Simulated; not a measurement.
# CO on a two-dimensional sheet of InP of the honeycomb type: a probe moved over the surface at fixed height, part 3 of 4

A grid of calculations on CO on a two-dimensional sheet of InP of the honeycomb type (8 atoms of substrate and one adsorbate in a 2 × 2 cell), to see where the energy is lowest and how it rises around there.

DFT PBE+D3(BJ), scalar-relativistic, plane waves, PAW. Earlier steps stand in the parts before.

## Step 7: Grid point (1/6, 2/6) of the map's two axes

Contents of input.yaml:

```yaml
crystal:
  lattice:
    - [8.4055714446, 0.0, 0.0]
    - [-4.2027857223, 7.2794384044, 0.0]
    - [0.0, 0.0, 19.6542337756]
  atoms:
    - { symbol: In, position: [0.1666666667, 0.3333333333, 0.2291737153] }
    - { symbol: In, position: [0.1666666667, 0.8333333333, 0.2291737153] }
    - { symbol: In, position: [0.6666666667, 0.3333333333, 0.2291737153] }
    - { symbol: In, position: [0.6666666667, 0.8333333333, 0.2291737153] }
    - { symbol: P, position: [0.3333333333, 0.1666666667, 0.203518491] }
    - { symbol: P, position: [0.3333333333, 0.6666666667, 0.203518491] }
    - { symbol: P, position: [0.8333333333, 0.1666666667, 0.203518491] }
    - { symbol: P, position: [0.8333333333, 0.6666666667, 0.203518491] }
    - { symbol: O, position: [0.25, 0.5, 0.4021644327] }
    - { symbol: C, position: [0.25, 0.5, 0.4606759988] }
basis:
  ecutwfc: 420
kpoints:
  mp_grid: { grid: [6, 6, 1] }
hamiltonian:
  xc: pbe
  pseudopotentials: { kind: paw, paw: { folder: soft_1 } }
  dispersion: d3bj
scf:
  occupations: { method: gaussian, width: 0.05 }
output:
  forces: true
  eigenvalues: true
efield:
  axis: 3
  dipole_correction: true
  ramp_width: 0.04
```

Run with:

```
dft run input.yaml --threads 1 --pin off --max-ram 3072MiB --backend cpu --events-out ev --progress --plain --runs-dir out
```

The program printed:

```text
Warning: RAYON_NUM_THREADS=1 ignored (pool sized by the plan → 1); use --threads N
Engine: dft, x86_64-unknown-linux-gnu
Pseudopotentials: kind: paw
Pseudopotential: In, paw, valence charge 13, recommended cutoff 420 eV (normal), <dir>
Pseudopotential: P, paw, valence charge 5, recommended cutoff 420 eV (normal), <dir>
Pseudopotential: O, paw, valence charge 6, recommended cutoff 420 eV (normal), <dir>
Pseudopotential: C, paw, valence charge 4, recommended cutoff 420 eV (normal), <dir>
Functional definition: PBE
  parameter kappa = 0.804
  parameter beta = 0.06672455060314922
  exchange = pbe_x(kappa = kappa, mu = beta*pi^2/3)
  correlation = pbe_c(beta = beta)
Crystal: 10 atoms, lattice volume = 1202.600 Å³
Basis set: ecut = 420 eV, 23495 PW (Γ), exchange–correlation on 120×120×270 points (8 copies of the dense FFT grid, shifted against one another)
Bands: 51, of which v1, the nominal top of the filled ones, is band 41 counted from 1 (40 counted from 0)
Symmetry: 2 space group operations
Space group: Cm (ITA 8), of the structure as read, at distance tolerance 1.1e-4 Å
k-points: 13 of 36 (time reversal used)
Non-local potential: In, projectors of the file, l = 0: 2, l = 1: 2, l = 2: 2, l = 3: 1
Non-local potential: P, projectors of the file, l = 0: 2, l = 1: 2, l = 2: 1
Non-local potential: O, projectors of the file, l = 0: 2, l = 1: 2, l = 2: 1
Non-local potential: C, projectors of the file, l = 0: 2, l = 1: 2, l = 2: 1
PAW form: soft (Blöchl's): semilocal exchange-correlation on the pseudo side does not see the compensation charge
PAW one-centre angular grid: In, 590 points (default); XC on 64 Gauss nodes
PAW one-centre angular grid: P, 110 points (default); XC on 64 Gauss nodes
PAW one-centre angular grid: O, 110 points (default); XC on 64 Gauss nodes
PAW one-centre angular grid: C, 110 points (default); XC on 64 Gauss nodes
Initial wavefunctions: pseudopotential atomic-orbital guess
Functional: x = pbe(κ = 0.804, μ = 0.2195149727645171), c = pbe(β = 0.06672455060314922)
SCF iter   1: F=—  HF=-26233.906161 eV  |F-HF|=—  |Δ(HF+E_count)|=         —  Δρ=2.50e-2  dr2=1.23e1  ethr=3.10e-3  p=-0.000 e·Å  D=-3.61e-7 V/Å  ΔV_dip=0.00 eV  dr2_dipole=3.65e-1  V_vac-E_F(+/−)=6.12/6.12 eV  ⟨swp⟩=9.5  Hψ=3200  notcnv=0
efield: sawtooth ramp at fractional position 0.8121 (placed from the atoms, in the widest stretch of the axis that holds none; the zero of the levels goes with the place), width 0.0400; the density the first Hamiltonian is built on has a dipole p = -0.000 e·Å; the dipole correction subtracts the counter field D = -3.61e-7 V/Å, which shifts the + side's vacuum level by +0.00 eV against the − side's; the planar-averaged density in the ramp window peaks in size at 5.8e-7 e/Å³
preconditioner: auto → Resta (q_TF=auto, 1.744 Å⁻¹)  ε∞=1.6  [insulator: Δε(μ)=1.592 eV  Ē_g=12.008 eV  σ=0.050 eV  W_gap=1.00  n_scr=100 (ndim 8)  ℏωp=9.6 eV  f_vac=0.687  D(μ)=0.00/eV (n_scr^D=0)  ε∞_Penn≈1.6  vacuum switching on, ρ_ref=1.0e-2 e/Å³]
SCF iter   2: F=—  HF=-26231.188407 eV  |F-HF|=—  |Δ(HF+E_count)|=    2.72e0  Δρ=1.34e-2  dr2=3.12e0  ethr=3.10e-3  p=0.752 e·Å  D=1.13e-1 V/Å  ΔV_dip=-2.22 eV  dr2_dipole=3.86e-1  V_vac-E_F(+/−)=3.61/5.84 eV  ⟨swp⟩=4.1  Hψ=1624  notcnv=0  defer=48
SCF iter   3: F=—  HF=-26230.626410 eV  |F-HF|=—  |Δ(HF+E_count)|=   5.62e-1  Δρ=6.52e-3  dr2=5.55e-1  ethr=3.10e-3  p=0.176 e·Å  D=2.64e-2 V/Å  ΔV_dip=-0.52 eV  dr2_dipole=3.69e-2  V_vac-E_F(+/−)=4.70/5.22 eV  ⟨swp⟩=3.0  Hψ=1493  notcnv=0  defer=33
SCF iter   4: F=—  HF=-26230.540153 eV  |F-HF|=—  |Δ(HF+E_count)|=   8.63e-2  Δρ=2.72e-3  dr2=8.05e-2  ethr=6.76e-4  p=0.305 e·Å  D=4.59e-2 V/Å  ΔV_dip=-0.90 eV  dr2_dipole=9.41e-4  V_vac-E_F(+/−)=4.30/5.21 eV  ⟨swp⟩=3.0  Hψ=1438  notcnv=0  defer=35
SCF iter   5: F=—  HF=-26230.533822 eV  |F-HF|=—  |Δ(HF+E_count)|=   6.33e-3  Δρ=1.37e-3  dr2=2.77e-2  ethr=9.82e-5  p=0.341 e·Å  D=5.13e-2 V/Å  ΔV_dip=-1.01 eV  dr2_dipole=3.72e-4  V_vac-E_F(+/−)=4.15/5.16 eV  ⟨swp⟩=2.5  Hψ=1286  notcnv=0  defer=39
SCF iter   6: F=—  HF=-26230.529329 eV  |F-HF|=—  |Δ(HF+E_count)|=   4.49e-3  Δρ=1.85e-4  dr2=3.70e-4  ethr=3.37e-5  p=0.330 e·Å  D=4.96e-2 V/Å  ΔV_dip=-0.98 eV  dr2_dipole=7.46e-8  V_vac-E_F(+/−)=4.13/5.11 eV  ⟨swp⟩=2.0  Hψ=1342  notcnv=0  defer=39
SCF iter   7: F=—  HF=-26230.529607 eV  |F-HF|=—  |Δ(HF+E_count)|=   2.77e-4  Δρ=7.46e-5  dr2=5.56e-5  ethr=4.51e-7  p=0.330 e·Å  D=4.97e-2 V/Å  ΔV_dip=-0.98 eV  dr2_dipole=3.60e-7  V_vac-E_F(+/−)=4.13/5.10 eV  ⟨swp⟩=2.0  Hψ=868  notcnv=0  defer=39
SCF iter   8: F=—  HF=-26230.529571 eV  |F-HF|=—  |Δ(HF+E_count)|=   3.54e-5  Δρ=1.59e-5  dr2=6.52e-6  ethr=6.78e-8  p=0.330 e·Å  D=4.96e-2 V/Å  ΔV_dip=-0.97 eV  dr2_dipole=2.42e-7  V_vac-E_F(+/−)=4.13/5.10 eV  ⟨swp⟩=2.0  Hψ=877  notcnv=0  defer=39
SCF iter   9: F=—  HF=-26230.529571 eV  |F-HF|=—  |Δ(HF+E_count)|=   7.60e-8  Δρ=6.85e-6  dr2=1.38e-6  ethr=7.95e-9  p=0.330 e·Å  D=4.96e-2 V/Å  ΔV_dip=-0.98 eV  dr2_dipole=4.19e-8  V_vac-E_F(+/−)=4.12/5.10 eV  ⟨swp⟩=2.2  Hψ=1011  notcnv=0  defer=39
SCF iter  10: F=-26230.529571 eV  HF=-26230.529571 eV  |F-HF|=2.67e-8  |Δ(HF+E_count)|=   2.46e-7  Δρ=2.63e-6  dr2=8.02e-8  ethr=1.22e-10  p=0.330 e·Å  D=4.97e-2 V/Å  ΔV_dip=-0.98 eV  dr2_dipole=2.49e-9  V_vac-E_F(+/−)=4.12/5.10 eV  ⟨swp⟩=17.3  Hψ=4137  notcnv=0
SCF 1 converged in 10 iterations: F = -26230.529571 eV  dr2 = 8.02e-8
SCF converged after 10 iterations
Free energy (F): -26230.529571 eV
Harris-Foulkes:  -26230.529571 eV  (|F-HF|=2.67e-8)
Internal energy: -26230.529571 eV  (E = F + TS)
E sigma→0 (E₀):  -26230.529571 eV
Fermi energy:    -2.318065 eV
Dipole field:    D = 0.049680 V/Å  (p = 0.330170 e·Å, saw-weighted, corrected)
Work function:   Φ+ = 4.1244 eV   Φ− = 5.1008 eV
Levels:          The Fermi level and band energies are counted from a zero that moves with the ramp; work functions are not
--- Per-component energies (eV) ---
  E_band       = -1023.776368
  E_kinetic    = 1382.398535
  E_local      = -27148.665222  (includes V_loc(G=0)·N_el)
  E_nonlocal   = 1516.862101
  E_hartree    = 12571.531149
  E_xc         = -970.795450
  E_vxc        = -735.143962  (∫ρ·V_xc dr)
  E_paw        = -19331.599673  (= ΣΔE_a)
  E_vpaw       = -1189.126520  (= ΣTr[D̂ρ^β])
  E_aug_tail   = 0.001366  (compensation charges beyond the density's cutoff)
  E_efield     = 0.008201  (sawtooth field / dipole correction)
  E_vefield    = 6.840449  (∫n·V_field dr)
  E_ewald      = 5750.843007
  E_disp       = -1.113585  (pairwise vdW)
  E_smearing   = -0.000000  (= −TS)
  E_closure    = -0.000000  (closes the sum)
  Σ components = -26230.529571   (vs F -26230.529571, Δ=0.00e0)
--- Forces (eV/Å), atoms counted from 1 ---
  atom   1  In    -0.00000000     0.01395114    -0.00876853
  atom   2  In     0.02020335    -0.01113037    -0.00241480
  atom   3  In    -0.00000000    -0.00015725    -0.00074245
  atom   4  In    -0.02020335    -0.01113037    -0.00241480
  atom   5  P     -0.00103888     0.00105019     0.00837129
  atom   6  P      0.00000000     0.01927495    -0.02642421
  atom   7  P      0.00103888     0.00105019     0.00837129
  atom   8  P      0.00000000     0.00032038     0.00776265
  atom   9  O      0.00000000    -0.02141266     1.55442730
  atom  10  C     -0.00000000     0.00818135    -1.53828384
  max |Σ_I F_I| component: 1.16e-4 eV/Å
--- Band table (eV; the first three rows and the last of 13) ---
  k-point 0: bands = ["-27.3655", "-16.9804", "-16.9800", "-16.9783", "-16.9697", "-16.8464", "-16.8461", "-16.8352", "-16.8330", "-16.8315", "-16.8048", "-16.8037", "-16.8024", "-16.7598", "-16.7592", "-16.7574", "-16.7402", "-16.7398", "-16.7079", "-16.7066", "-16.7053", "-12.9794", "-12.4996", "-11.6813", "-11.6811", "-11.6645", "-10.0001", "-9.9968", "-8.0442", "-8.0378", "-8.0376", "-7.4022", "-4.8535", "-4.3734", "-4.3685", "-4.3684", "-3.2521", "-3.2511", "-3.2264", "-3.0634", "-3.0631", "-1.7486", "-0.8844", "-0.8809", "-0.8772", "-0.5440", "-0.5021", "-0.0744", "-0.0573", "-0.0519", "0.6214"]
  k-point 1: bands = ["-27.3655", "-16.9771", "-16.9758", "-16.9738", "-16.9676", "-16.8475", "-16.8424", "-16.8370", "-16.8353", "-16.8333", "-16.8063", "-16.8053", "-16.8037", "-16.7590", "-16.7584", "-16.7563", "-16.7413", "-16.7392", "-16.7110", "-16.7100", "-16.7081", "-12.9205", "-12.4995", "-11.8150", "-11.6883", "-11.6762", "-10.0001", "-9.9968", "-7.9655", "-7.9611", "-7.7772", "-7.4009", "-4.8675", "-4.6252", "-4.6219", "-4.3024", "-3.6650", "-3.3971", "-3.2326", "-3.2105", "-3.1824", "-1.1955", "-0.7762", "-0.7599", "-0.7543", "-0.5338", "-0.4851", "0.0541", "0.2482", "0.2534", "0.7011"]
  k-point 2: bands = ["-27.3655", "-16.9708", "-16.9656", "-16.9648", "-16.9626", "-16.8496", "-16.8423", "-16.8411", "-16.8385", "-16.8325", "-16.8103", "-16.8087", "-16.8057", "-16.7575", "-16.7561", "-16.7538", "-16.7450", "-16.7359", "-16.7186", "-16.7174", "-16.7137", "-12.7487", "-12.4989", "-12.1273", "-11.7024", "-11.6906", "-10.0002", "-9.9968", "-7.7926", "-7.7874", "-7.4051", "-7.0912", "-5.2558", "-5.0753", "-5.0720", "-4.1830", "-4.1074", "-3.7226", "-3.4732", "-3.2240", "-3.2023", "-0.6545", "-0.5968", "-0.5883", "-0.5372", "-0.5122", "-0.4197", "0.3585", "0.8224", "1.1024", "1.1036"]
  k-point 12: bands = ["-27.3655", "-16.9655", "-16.9634", "-16.9618", "-16.9561", "-16.8510", "-16.8482", "-16.8448", "-16.8402", "-16.8237", "-16.8138", "-16.8090", "-16.8085", "-16.7553", "-16.7541", "-16.7526", "-16.7485", "-16.7318", "-16.7239", "-16.7199", "-16.7190", "-12.5934", "-12.4897", "-12.2582", "-11.9887", "-11.5070", "-10.0001", "-9.9970", "-7.9728", "-7.4081", "-7.2276", "-6.7037", "-5.8038", "-5.5642", "-4.7870", "-4.2015", "-4.1203", "-3.8310", "-3.8115", "-3.5383", "-2.9850", "-0.7192", "-0.5528", "-0.5326", "-0.2779", "-0.2622", "-0.1851", "0.6833", "0.9220", "1.2262", "1.8546"]
```

It took 81 s on 1 thread of AMD EPYC 7R13 (Zen 3), shared host; peak memory 1.3 GiB.

This gives gap on the mesh 1.14 eV; ionisation potential 4.70 eV (top face), 5.67 eV (bottom face); electron affinity 3.55 eV (top face), 4.53 eV (bottom face); dipole along +c 0.330 e·Å per cell.

## Step 8: Point (2/6, 1/6) of the map's two axes

Changes to input.yaml since step 7:

```diff
@@ -14,4 +14,4 @@
     - { symbol: P, position: [0.8333333333, 0.6666666667, 0.203518491] }
-    - { symbol: O, position: [0.25, 0.5, 0.4021644327] }
-    - { symbol: C, position: [0.25, 0.5, 0.4606759988] }
+    - { symbol: O, position: [0.3333333333, 0.4166666667, 0.4021644327] }
+    - { symbol: C, position: [0.3333333333, 0.4166666667, 0.4606759988] }
 basis:
@@ -29,2 +29,6 @@
   eigenvalues: true
+  write_density: true
+  write_potential: true
+  elf: true
+  volumetric_format: npy
 efield:
```

Run with:

```
dft run input.yaml --threads 1 --pin off --max-ram 3072MiB --backend cpu --events-out ev --progress --plain --runs-dir out
```

The program printed (excerpt; [...] marks lines left out):

```text
[...]
WARN: The output density's exchange-correlation potential varies sharply where the density is thin. Do not read a vacuum level from v_tot or v_xc, or from such a field of the output density. On a cell that repeats whose density bears no net charge and no dipole along the vacuum's axis use [...]
SCF converged after 11 iterations
Free energy (F): -26230.538559 eV
[...]
E sigma→0 (E₀):  -26230.538559 eV
Fermi energy:    -2.320591 eV
Dipole field:    D = 0.049390 V/Å  (p = 0.328245 e·Å, saw-weighted, corrected)
[...]
--- Forces (eV/Å), atoms counted from 1 ---
  atom   1  In     0.00893139     0.00515654    -0.00357191
  atom   2  In     0.01050957     0.00606770    -0.00457190
  atom   3  In    -0.01253151    -0.00364638     0.00151702
  atom   4  In    -0.00942361    -0.00902942     0.00151702
  atom   5  P      0.00421990    -0.00672459    -0.00171793
  atom   6  P     -0.00371372     0.00701684    -0.00171793
  atom   7  P      0.00045077     0.00026025     0.00794852
  atom   8  P     -0.00205752    -0.00118791     0.00784612
[...]
--- Band table (eV; the first three rows and the last of 13) ---
[...]
```

It took 86 s on 1 thread of AMD EPYC 7R13 (Zen 3), shared host; peak memory 1.3 GiB.

This gives gap on the mesh 1.14 eV; ionisation potential 4.70 eV (top face), 5.67 eV (bottom face); electron affinity 3.56 eV (top face), 4.53 eV (bottom face); dipole along +c 0.328 e·Å per cell.

Axes a, b and c in the maps are those of this run's conventional cell (a, b, c = 14.559, 8.406, 19.654 Å).

Density in a lattice plane of the grid's cell (edges 14.56 and 19.65 Å, at 0.250 of the third edge), which holds In and P and O and C.

Values in e/Å³, 12 rows by 8 columns:
```
0.00 0.00 0.00 0.00 0.00 0.00 0.00 0.00
0.00 0.00 0.00 0.00 0.00 0.00 0.00 0.00
0.00 0.00 0.00 0.00 0.00 0.00 0.00 0.00
0.00 0.00 0.00 0.00 0.00 0.00 0.00 0.00
0.00 0.00 0.00 0.00 0.00 0.00 0.00 0.00
0.00 0.30 0.04 0.00 0.00 0.00 0.00 0.00
0.00 1.42 0.09 0.00 0.00 0.00 0.00 0.00
0.01 0.03 0.01 0.01 0.01 0.01 0.00 0.01
0.29 1.97 0.02 0.33 0.29 1.97 0.02 0.33
0.18 0.11 0.01 0.46 0.18 0.11 0.01 0.46
0.00 0.00 0.00 0.00 0.00 0.00 0.00 0.00
0.00 0.00 0.00 0.00 0.00 0.00 0.00 0.00
```
Columns run along the first of these edges and rows up along the second, over one cell in 8 and 12 even steps from the bottom left corner. Atoms in the plane (fractional): In at (0.08, 0.23), In at (0.58, 0.23), P at (0.92, 0.20), P at (0.42, 0.20), O at (0.17, 0.40), C at (0.17, 0.46).

ELF in the same plane.

Ten even steps from '0' (0.00) to '9' (0.99):
```
000000000000000000
000000000000000000
000000000000000000
000000000000000000
000000000000000000
000000000000000000
000000000000000000
006760000000000000
179997100000000000
069996000000000000
015251000000000000
017471000000000000
001730011000000011
322000144322200144
411200478411200478
622200512622200512
511000599511000599
100000155100000155
000000000000000000
000000000000000000
```
Columns run along the first of these edges and rows up along the second, over one cell in 18 and 20 even steps from the bottom left corner. Atoms in the plane (fractional): In at (0.08, 0.23), In at (0.58, 0.23), P at (0.92, 0.20), P at (0.42, 0.20), O at (0.17, 0.40), C at (0.17, 0.46).

Both are smooth fields of the valence electrons: close to the nuclei they are not physical.

The highest ELF values outside the cores: 0.99 beside C, off the lines to its neighbours, 1.0 Å from C; 0.93 beside P, off the lines to its neighbours, 1.1 Å from P; 0.91 beside O, off the lines to its neighbours, 0.6 Å from O.

[end of part 3 of 4]
